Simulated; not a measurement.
# C3H5ClSi: vertical energies of changing the electron count from a Python script

What does it cost to change the electron count of C3H5ClSi? A script is to give vertical energies of changing the electron count; the system is C3H5ClSi. SMILES: C#CC([SiH3])Cl.

Program: an electronic-structure code, driven from Python. Level of theory: Hartree-Fock/def2-SVPD. These are calculated values, not measurements.

## (1) Starting point

Bond lengths: C1–C2 1.152 Å, C2–C3 1.456 Å, C3–Si4 1.918 Å, C3–Cl5 1.783 Å, C1–H6 1.125 Å, C3–H7 1.124 Å, Si4–H8 1.473 Å, Si4–H9 1.411 Å, Si4–H10 1.547 Å. Angles: C1–C2–C3 179.1°, C2–C1–H6 174.8°, C2–C3–Si4 115.6°, C2–C3–Cl5 109.6°, C2–C3–H7 110.6°, Si4–C3–Cl5 108.9°, Si4–C3–H7 104.2°, Cl5–C3–H7 107.5°, C3–Si4–H8 111.3°, C3–Si4–H9 113.1°, C3–Si4–H10 108.2°, H8–Si4–H9 108.4°, H8–Si4–H10 107.1°, H9–Si4–H10 108.5°.

The script holds or builds the structure itself.

## (2) Script

Contents of ip_c3h5clsi.py:

```python
"""Vertical ionisation energy and electron affinity of C3H5ClSi."""

import dft as az


def total_energy(molecule, charge=0, unpaired=0):
    calc = molecule.calculation().basis(gaussian="def2-SVPD").functional("HF")
    if charge:
        calc = calc.charge(charge)
    if unpaired:
        calc = calc.spin("collinear", total=unpaired)
    report = calc.run(threads=1).report
    if report["published_state_doubts"]:
        print("  doubts:", report["published_state_doubts"])
    return report["free_energy_ev"]

geometry_ang = [
    ("C", (-1.8209, 1.4109, 0.673)),
    ("C", (-1.003, 0.8918, 0.0501)),
    ("C", (0.0329, 0.2204, -0.7215)),
    ("Si", (1.179, -0.9523, 0.2737)),
    ("Cl", (-0.7131, -0.6961, -2.0568)),
    ("H", (-2.6472, 1.9668, 1.1954)),
    ("H", (0.7347, 0.9701, -1.1774)),
    ("H", (1.8609, -0.2346, 1.3649)),
    ("H", (2.1575, -1.5812, -0.5257)),
    ("H", (0.3023, -2.047, 0.9273)),
]
mol = az.Crystal.molecule()
for symbol, xyz in geometry_ang:
    mol = mol.atom(symbol, xyz)

# total-energy differences at one geometry
parent = total_energy(mol, 0, 0)
cation = total_energy(mol, 1, 1)
print(f"E(N)   = {parent:.5f} eV")
print(f"E(N-1) = {cation:.5f} eV  (1 unpaired)")
print(f"vertical ionisation energy {cation - parent:.3f} eV")
anion = total_energy(mol, -1, 1)
print(f"E(N+1) = {anion:.5f} eV  (1 unpaired)")
print(f"vertical electron affinity {parent - anion:.3f} eV" + ("" if anion < parent else " (unbound in this basis)"))
print(f"fundamental gap IP - EA = {cation + anion - 2 * parent:.3f} eV")
```

## (3) The calls as engine input

The package turns the script's settings into the engine's input (first run):

```yaml
crystal:
  periodic: [false, false, false]
  atoms:
    - { symbol: C, position_ang: [-1.8209, 1.4109, 0.673] }
    - { symbol: C, position_ang: [-1.003, 0.8918, 0.0501] }
    - { symbol: C, position_ang: [0.0329, 0.2204, -0.7215] }
    - { symbol: Si, position_ang: [1.179, -0.9523, 0.2737] }
    - { symbol: Cl, position_ang: [-0.7131, -0.6961, -2.0568] }
    - { symbol: H, position_ang: [-2.6472, 1.9668, 1.1954] }
    - { symbol: H, position_ang: [0.7347, 0.9701, -1.1774] }
    - { symbol: H, position_ang: [1.8609, -0.2346, 1.3649] }
    - { symbol: H, position_ang: [2.1575, -1.5812, -0.5257] }
    - { symbol: H, position_ang: [0.3023, -2.047, 0.9273] }
basis:
  gaussian:
    orbitals: def2-SVPD
hamiltonian:
  xc: hf
```

## (4) Launch

Launch:

```console
> python ip_c3h5clsi.py
```

What it wrote:

```text
E(N)   = -23525.48364 eV
E(N-1) = -23516.04209 eV  (1 unpaired)
vertical ionisation energy 9.442 eV
E(N+1) = -23523.26892 eV  (1 unpaired)
vertical electron affinity -2.215 eV (unbound in this basis)
fundamental gap IP - EA = 11.656 eV
```

Wall time 93 s (1 thread of Intel Xeon Platinum 8488C (Sapphire Rapids), shared host); peak memory 0.72 GiB.

## (5) Inputs of later runs

The engine's inputs for the other runs:

Run 2, against run 1:

```diff
@@ -18,0 +19,4 @@
+magnetization:
+  spin_polarized: true
+  initial_magnetization: 1.0
+total_charge: 1.0
```

Run 3, against run 1:

```diff
@@ -18,0 +19,4 @@
+magnetization:
+  spin_polarized: true
+  initial_magnetization: 1.0
+total_charge: -1.0
```

## (6) The runs side by side

One row for each of the 3 runs:

```csv
run,system,unpaired or total moment,energy (eV),<S²>,SCF cycles,CPU time (s)
1,C3H5ClSi,not set,-23525.4836,0.00,12,1.6
2,"C3H5ClSi, charge +1",1,-23516.0421,0.76,145,24
3,"C3H5ClSi, charge -1",1,-23523.2689,0.75,473,67
```

Totals carry meaning only in balanced differences at one level of theory.

## (7) Outcome

| quantity | value |
| --- | --- |
| vertical ionisation energy | 9.442 eV |
| vertical electron affinity | -2.215 eV |
| runs compared | 3 |

What this shows: The ionisation energy is a difference of two total energies at the neutral geometry. The added electron isn't bound in this basis, so the negative affinity reflects the basis as much as the molecule. At this unrelaxed geometry removing an electron costs 9.44 eV and an added one is unbound in this basis (by 2.21 eV). The geometry is a force-field or estimated start, not a minimum of this method, and the basis set is short of its limit. All parts are taken at fixed geometry, without zero-point energy. At an unrelaxed start these energies can be a whole eV from those at the minimum, and a small affinity can change sign. A negative electron affinity means that the anion is unbound here; its size hangs on the basis and tends to about zero as the basis grows, and so does its part in any gap built on it.
